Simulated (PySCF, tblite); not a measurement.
**C5H9BBrP: geometry, infrared bands and NMR shifts**

Aim: predict the infrared bands and NMR shifts of C5H9BBrP (`C#CCC(=C)[B@@H-]([PH3+])Br`).

Programs: tblite 0.8.0 and PySCF 2.14.0, with density-fitted response routines of our own. Each step states its level of theory. These are calculated values for one molecule in the gas phase, unless marked as measured. Atoms are numbered from 0 throughout.

### 1 The molecule as given

17 atoms, charge 0, multiplicity 1; geometry from: force field or distance geometry start.

Bonds of the start (Å): C0–C1 1.22, C1–C2 1.45, C2–C3 1.52, C3–C4 1.33, C3–B5 1.60, B5–P6 1.89, B5–Br7 2.00, C0–H8 1.06, C2–H9 1.11, C2–H10 1.11, C4–H11 1.09, C4–H12 1.09, B5–H13 1.20, P6–H14 1.41, P6–H15 1.42, P6–H16 1.41.

### 2 Geometry optimisation with GFN2-xTB

What the job is given:

```
{"job": {"kind": "relax", "xc": "GFN2-xTB", "basis": "xTB"}, "charge": 0, "multiplicity": 1}
C      2.811600     0.572800     1.387300
C      2.224700     0.179300     0.396700
C      1.539600    -0.317100    -0.784300
C      0.069900     0.076200    -0.741700
C     -0.292400     1.348600    -0.906200
B     -1.040700    -1.053500    -0.485100
P     -1.960800    -0.712900     1.135800
Br    -2.340400    -1.108900    -2.006500
H      3.310900     0.924600     2.251300
H      1.653600    -1.416400    -0.836500
H      1.999500     0.120200    -1.695800
H     -1.338100     1.649000    -0.884000
H      0.451100     2.119100    -1.081600
H     -0.522600    -2.127500    -0.400400
H     -2.840100     0.381800     0.970800
H     -1.034400    -0.414900     2.165400
H     -2.698300    -1.855400     1.504900
```

On the command line:

```console
$ OMP_NUM_THREADS=1 python probes_run.py task.json out
```

The driver reads the jobs from task.json and runs them one after another.

Log:

```text
step      E/eV     max force
  0    -626.83185    1.897
  1    -626.83495    5.045
  2    -626.99235    0.848
  3    -627.08956    1.103
  4    -627.15411    1.317
  5    -627.17536    0.524
  6    -627.18782    0.339
  7    -627.19948    0.610
  8    -627.20748    0.414
  9    -627.21440    0.234
 10    -627.22128    0.355
 11    -627.22819    0.499
 12    -627.23342    0.347
 13    -627.23709    0.143
 14    -627.24051    0.218
 15    -627.24441    0.385
 16    -627.24827    0.335
 17    -627.25174    0.177
 18    -627.25537    0.167
 19    -627.26019    0.385
 20    -627.26635    0.494
 21    -627.27226    0.357
 22    -627.27670    0.170
 23    -627.27971    0.189
 24    -627.28224    0.276
 25    -627.28423    0.186
 26    -627.28548    0.109
 27    -627.28642    0.113
 28    -627.28747    0.191
 29    -627.28863    0.179
 30    -627.28960    0.085
 31    -627.29040    0.087
 32    -627.29136    0.147
 33    -627.29280    0.219
 34    -627.29463    0.201
 35    -627.29644    0.126
 36    -627.29795    0.108
 37    -627.29931    0.154
 38    -627.30076    0.167
 39    -627.30203    0.098
 40    -627.30285    0.094
 41    -627.30347    0.091
 42    -627.30429    0.118
 43    -627.30537    0.117
 44    -627.30643    0.074
 45    -627.30708    0.057
 46    -627.30747    0.061
 47    -627.30781    0.056
 48    -627.30834    0.043
 49    -627.30867    0.037
 50    -627.30892    0.045
 51    -627.30911    0.038
 52    -627.30936    0.039
 53    -627.30963    0.040
 54    -627.30986    0.040
 55    -627.31004    0.034
 56    -627.31024    0.039
 57    -627.31052    0.044
 58    -627.31087    0.051
 59    -627.31124    0.046
 60    -627.31159    0.047
 61    -627.31195    0.057
 62    -627.31243    0.070
 63    -627.31310    0.095
 64    -627.31403    0.088
 65    -627.31515    0.078
 66    -627.31636    0.099
 67    -627.31768    0.107
 68    -627.31916    0.103
 69    -627.32073    0.093
 70    -627.32241    0.098
 71    -627.32451    0.127
 72    -627.32729    0.202
 73    -627.33027    0.238
 74    -627.32860    0.392
 75    -627.33620    0.186
 76    -627.33865    0.139
 77    -627.34452    0.150
 78    -627.34745    0.164
 79    -627.35273    0.212
 80    -627.36022    0.184
 81    -627.36474    0.461
 82    -627.37041    0.266
 83    -627.37620    0.209
 84    -627.38431    0.388
 85    -627.39012    0.170
 86    -627.39414    0.151
 87    -627.39730    0.288
 88    -627.39962    0.153
 89    -627.40231    0.121
 90    -627.40641    0.223
 91    -627.40793    0.168
 92    -627.40939    0.099
 93    -627.41048    0.064
 94    -627.41117    0.077
 95    -627.41247    0.086
 96    -627.41367    0.083
 97    -627.41456    0.070
 98    -627.41524    0.087
 99    -627.41587    0.101
100    -627.41649    0.077
101    -627.41706    0.079
102    -627.41744    0.053
103    -627.41767    0.065
104    -627.41787    0.070
105    -627.41809    0.066
106    -627.41828    0.052
107    -627.41844    0.057
108    -627.41859    0.040
109    -627.41877    0.040
110    -627.41895    0.047
111    -627.41910    0.043
112    -627.41924    0.029
113    -627.41938    0.033
114    -627.41955    0.040
115    -627.41975    0.034
116    -627.41996    0.037
117    -627.42012    0.028
118    -627.42024    0.027
119    -627.42033    0.027
120    -627.42044    0.029
121    -627.42060    0.034
122    -627.42081    0.032
123    -627.42097    0.022
124    -627.42105    0.022
125    -627.42110    0.016
126    -627.42112    0.010
127    -627.42115    0.009
```

Along the way: (not every step is listed)

```tsv
step	energy from step 0 (eV)	largest force (eV/Å)
0	0.0000	1.8972
1	-0.0031	5.0453
2	-0.1605	0.8482
3	-0.2577	1.1026
4	-0.3223	1.3174
5	-0.3435	0.5241
6	-0.3560	0.3390
7	-0.3676	0.6105
8	-0.3756	0.4140
19	-0.4283	0.3846
30	-0.4577	0.0850
41	-0.4716	0.0912
52	-0.4775	0.0385
63	-0.4812	0.0950
74	-0.4968	0.3923
85	-0.5583	0.1695
96	-0.5818	0.0832
107	-0.5866	0.0573
118	-0.5884	0.0267
122	-0.5890	0.0318
123	-0.5891	0.0218
124	-0.5892	0.0221
125	-0.5892	0.0160
126	-0.5893	0.0104
127	-0.5893	0.0085
```

Close pairs (by a distance rule), those that changed most:

```tsv
bond	before (Å)	after (Å)	change (Å)
B5–P6	1.895	1.942	+0.047
P6–H14	1.414	1.379	-0.035
P6–H16	1.409	1.381	-0.028
P6–H15	1.417	1.392	-0.025
C0–C1	1.217	1.198	-0.018
C2–H10	1.111	1.094	-0.017
C2–H9	1.106	1.095	-0.011
C4–H11	1.088	1.078	-0.010
```

The end geometry stands in the next job.

### 3 Vibrational analysis with GFN2-xTB

What the job is given:

```
{"job": {"kind": "ir", "xc": "GFN2-xTB", "basis": "xTB"}, "charge": 0, "multiplicity": 1}
C      2.036530    -0.135020     1.783174
C      1.844281    -0.041679     0.604012
C      1.566504     0.080364    -0.812362
C      0.073466     0.170660    -1.056802
C     -0.420129     1.217691    -1.704428
B     -0.788864    -1.045114    -0.474081
P     -1.362560    -0.608523     1.329144
Br    -2.683300    -1.123740    -1.143960
H      2.261240    -0.212909     2.805596
H      1.962917    -0.804466    -1.322125
H      2.078190     0.964399    -1.204504
H     -1.472454     1.316495    -1.918626
H      0.205531     2.014991    -2.077847
H     -0.282747    -2.117013    -0.504475
H     -2.095568     0.559059     1.357924
H     -0.612809    -0.407728     2.484145
H     -2.317226    -1.462483     1.845306
```

Log:

```text
mode    cm-1     km/mol
  1      18.9      4.29
  2      57.5      1.26
  3     111.3      3.71
  4     125.9      6.46
  5     151.2      8.17
  6     174.2      2.85
  7     239.0      2.22
  8     246.7      0.24
  9     292.8      0.15
 10     361.1      0.53
 11     409.3      2.94
 12     447.2     17.16
 13     458.6      0.61
 14     516.2      1.22
 15     581.0      9.97
 16     630.8     26.09
 17     637.2     13.72
 18     670.0     20.97
 19     715.4      3.15
 20     801.6      3.98
 21     909.5     23.31
 22     918.3    110.24
 23     937.7     15.25
 24     948.7      4.67
 25    1017.3     43.35
 26    1019.3     43.92
 27    1047.0     56.51
 28    1081.1     42.99
 29    1091.0     28.52
 30    1136.3      3.81
 31    1208.2      3.75
 32    1273.3      1.31
 33    1428.5      3.40
 34    1440.4      8.67
 35    1687.5      3.12
 36    2280.4      7.99
 37    2299.6    279.87
 38    2392.1    135.36
 39    2419.0     91.56
 40    2506.0     70.56
 41    2929.3     23.32
 42    2950.3     29.25
 43    3071.3     46.67
 44    3103.7     48.71
 45    3386.3      3.59
```

Which atoms move in the most intense modes:

```tsv
cm⁻¹	km/mol	atoms
918	110.2	H13 39 %, H12 22 %
1047	56.5	H16 34 %, H14 26 %, H15 23 %
2300	279.9	H15 93 %
2392	135.4	H16 89 %
2419	91.6	H14 89 %
2506	70.6	H13 93 %
3071	46.7	H12 86 %
3104	48.7	H11 84 %
```

### 4 Nuclear shieldings: PBE0/pcSseg-1

The job, as its differences from that of step 3:

```diff
@@ -1,2 +1,2 @@
-{"job": {"kind": "ir", "xc": "GFN2-xTB", "basis": "xTB"}, "charge": 0, "multiplicity": 1}
+{"job": {"kind": "nmr", "xc": "PBE0", "basis": "pcSseg-1"}, "charge": 0, "multiplicity": 1}
 C      2.036530    -0.135020     1.783174
```

Method: GIAO PBE0/pcSseg-1 NMR shielding, non-relativistic, gas phase.

Log:

```text
coarse grid: 67072 points
cycle   1  E = -3135.1485588201  dE = -2.017e-01  |g| = 7.946e-01  |ddm| = 3.994e+00
cycle   2  E = -3135.1617201983  dE = -1.316e-02  |g| = 5.000e-01  |ddm| = 1.271e+00
cycle   3  E = -3135.2082649629  dE = -4.654e-02  |g| = 1.408e-01  |ddm| = 7.592e-01
cycle   4  E = -3135.2132062181  dE = -4.941e-03  |g| = 4.963e-02  |ddm| = 2.224e-01
cycle   5  E = -3135.2137388516  dE = -5.326e-04  |g| = 2.256e-02  |ddm| = 6.471e-02
cycle   6  E = -3135.2138592344  dE = -1.204e-04  |g| = 4.649e-03  |ddm| = 2.002e-02
cycle   7  E = -3135.2138642754  dE = -5.041e-06  |g| = 1.646e-03  |ddm| = 5.421e-03
final grid: 140600 points
cycle   8  E = -3135.2138584623  dE =  1.462e-06  |g| = 2.939e-03  |ddm| = 4.234e-03
cycle   9  E = -3135.2138523976  dE =  6.065e-06  |g| = 5.725e-03  |ddm| = 6.398e-03
cycle  10  E = -3135.2138605497  dE = -8.152e-06  |g| = 5.149e-04  |ddm| = 4.154e-03
cycle  11  E = -3135.2138606142  dE = -6.452e-08  |g| = 8.727e-05  |ddm| = 4.967e-04
cycle  12  E = -3135.2138606161  dE = -1.892e-09  |g| = 7.445e-06  |ddm| = 9.530e-05
cycle  13  E = -3135.2138606162  dE = -2.092e-11  |g| = 2.263e-06  |ddm| = 1.247e-05
converged SCF energy = -3135.2138606162

GIAO shielding tensors (ppm)
atom      isotropic    diamagn.    paramagn.     s11        s22        s33       span
  0 C      109.419     258.360    -148.941     36.167     46.932    245.157    208.990
  1 C       93.252     266.680    -173.428     -7.170      0.513    286.414    293.584
  2 C      153.138     244.193     -91.055    137.804    148.197    173.412     35.608
  3 C       32.181     258.713    -226.532    -90.042     20.949    165.636    255.678
  4 C       56.037     251.653    -195.617    -53.234     69.615    151.729    204.963
  5 B      123.180     183.465     -60.285    103.096    125.534    140.910     37.814
  6 P      467.680     966.556    -498.876    404.209    440.895    557.936    153.727
  7 Br    2619.374    3125.054    -505.680   2335.328   2640.175   2882.619    547.291
  8 H       30.292      34.595      -4.302     24.677     25.988     40.212     15.535
  9 H       28.271      26.511       1.760     24.995     26.621     33.198      8.204
 10 H       28.536      28.549      -0.013     23.844     27.964     33.799      9.955
 11 H       25.669      31.205      -5.537     21.667     23.731     31.608      9.941
 12 H       25.949      30.654      -4.705     23.059     24.996     29.790      6.731
 13 H       28.133      27.686       0.448     23.758     27.806     32.836      9.078
 14 H       27.934      30.377      -2.444     24.137     26.885     32.779      8.643
 15 H       26.507      30.828      -4.321     19.808     24.779     34.933     15.125
 16 H       27.390      29.349      -1.960     21.781     25.925     34.462     12.681
```

Wall time 1.7 min (1 thread of Arm Neoverse N1, shared host); peak memory 0.88 GiB.

Shifts follow as δ = σ(reference) − σ, with reference shieldings (ppm) from runs at the same level and on the same kind of geometry: ¹H TMS 31.72, ¹³C TMS 186.9, ³¹P H3PO4 318.4, ¹¹B BF3·OEt2 100.1, ⁷⁹Br HBr 2622. The references are single molecules in the gas phase, so shifts against H2O, NH3, PH3, H3PO4 or CFCl3 are not on the usual liquid scales and can be off by tens of ppm. Atoms listed in one row are averaged.

```tsv
atoms	environment	σ (ppm)	δ (ppm)	δ scaled to CDCl3
C3	fully substituted alkene carbon	32.2	154.7	149.1
C4	terminal =CH2 carbon	56.0	130.9	125.8
C1	alkyne carbon	93.3	93.7	89.5
C0	terminal alkyne carbon	109.4	77.5	73.7
C2	allylic sp3 CH2	153.1	33.8	31.1
H11	hydrogen on a terminal =CH2 carbon	25.67	6.05	5.81
H12	hydrogen on a terminal =CH2 carbon	25.95	5.77	5.54
H14, H15, H16	hydrogen on a phosphorus bonded to B	27.28	4.44	–
H13	hydrogen on a boron bonded to C, Br, P	28.13	3.58	–
H9	hydrogen on an allylic sp3 CH2	28.27	3.45	3.35
H10	hydrogen on an allylic sp3 CH2	28.54	3.18	3.10
H8	hydrogen on a terminal alkyne carbon	30.29	1.42	1.45
B5	boron bonded to C, Br, P, H	123.2	-23.1	–
P6	phosphorus bonded to B, 3 H	467.7	-149.3	–
Br7	bromine bonded to B	2619	3	–
```

The scaled column applies a straight-line fit of computed shieldings to shifts measured in CDCl3, with any fitted terms for Cl, Br or S neighbours (root-mean-square error 0.16 ppm for H, 1.9 ppm for C).

The run also stored atomic charges by several schemes (e):

```tsv
atoms	Mulliken	IAO	Hirshfeld	ESP fit
C0	-0.39	-0.28	-0.13	-0.58
C1	0.12	-0.01	-0.03	0.21
C2	-0.02	-0.27	-0.05	-0.48
C3	-0.49	-0.08	-0.07	0.30
C4	-0.08	-0.31	-0.11	-0.52
B5	0.08	-0.32	-0.03	-0.19
P6	0.15	0.58	0.28	0.34
Br7	-0.34	-0.18	-0.11	-0.22
```

Mayer bond orders: C0–C1 2.58, C1–C2 1.02, C2–C3 1.02, C3–C4 1.98, C3–B5 0.88, B5–P6 0.74, B5–Br7 0.87.

Orbitals, density, ELF and potential are computed afterwards from the orbital file.

Frontier orbitals at PBE0/pcSseg-1, with the share of their density that lies nearest to each atom:

```tsv
orbital	energy (eV)	lies on
HOMO	-7.20	C3, C4 about 24 % each; Br7 23 %; H13 7 %
LUMO	-0.28	C3, C4 about 18 % each; P6 11 %; H16 11 %
```

ELF in a plane through or near 6 of the atoms.

Ten even steps from ' ' (0.00) to '@' (1.00):
```
                                                        
                                                        
                                                        
                      ==%%%%**::                        
                      ##@@@@%%**++==--..                
                      ==##**--++##**==::                
              ::==..  ::**##**%%####++..                
              **%%%%::  --##%%--%%++++..                
        ..::::==##%%**--  ..--**%%%%**%%@@@@++          
      ::%%@@@@%%..--::%%--    ::**--++@@@@@@##          
      ++@@@@@@@@....==@@++####::==##==--++==..          
      ..##%%%%++--==++==--####::::**::                  
              ..--==++==::  ..==%%%%**--..              
            --**%%%%####++    --++**++--..              
            --**%%%%%%%%##..  ..==::....                
            ..--++######**..                            
                ..::----::                              
                                                        
                                                        
                                                        
```
The map spans 11.7 Å across and 12.3 Å up, centred on the molecule. Atoms in the plane (x, y in Å): C0 (0.3, 2.7), C1 (0.9, 1.7), C3 (0.8, -0.7), P6 (-2.0, 0.0), H10 (2.6, 0.5), H16 (-3.3, -0.2).

On the surface of density 0.002 e/bohr³ the electrostatic potential runs from -1.04 V near Br7 to 1.58 V near H8.

### 5 Summary of results

```
                                                              quantity                                         value
                             strongest single infrared mode (GFN2-xTB)                         2300 cm⁻¹, 280 km/mol
                                          zero-point energy (GFN2-xTB)                                 74.5 kcal/mol
                                ¹³C shifts against TMS (PBE0/pcSseg-1)            154.7, 130.9, 93.7, 77.5, 33.8 ppm
¹H shifts against TMS (PBE0/pcSseg-1, means over atoms taken as alike)  6.05, 5.77, 4.44, 3.58, 3.45, 3.18, 1.42 ppm
                           ¹¹B shifts against BF3·OEt2 (PBE0/pcSseg-1)                                     -23.1 ppm
                              ³¹P shifts against H3PO4 (PBE0/pcSseg-1)                                    -149.3 ppm
                               ⁷⁹Br shifts against HBr (PBE0/pcSseg-1)                                         3 ppm
                                 surface potential, least and greatest                            -1.04 V and 1.58 V
```

What this shows: Over 127 steps the energy fell by 0.589 eV; of the close pairs, B5–P6 changed most, 1.895 to 1.942 Å. No mode is imaginary among the 45: a minimum at this level. The strongest single mode, at 2300 cm⁻¹, moves mainly H15. GFN2-xTB is a fitted tight-binding method: band positions and strengths are rough. Its intensities can rank the bands wrongly. C3 (fully substituted alkene carbon) lies farthest downfield among carbon, at 154.7 ppm; as expected for a trigonal carbon in a double bond. At PBE0/pcSseg-1: The largest span, 547 ppm, is at Br7, where the paramagnetic term is -506 ppm. Spin-orbit coupling is left out, which matters for shieldings and couplings at and beside the heavy atoms.
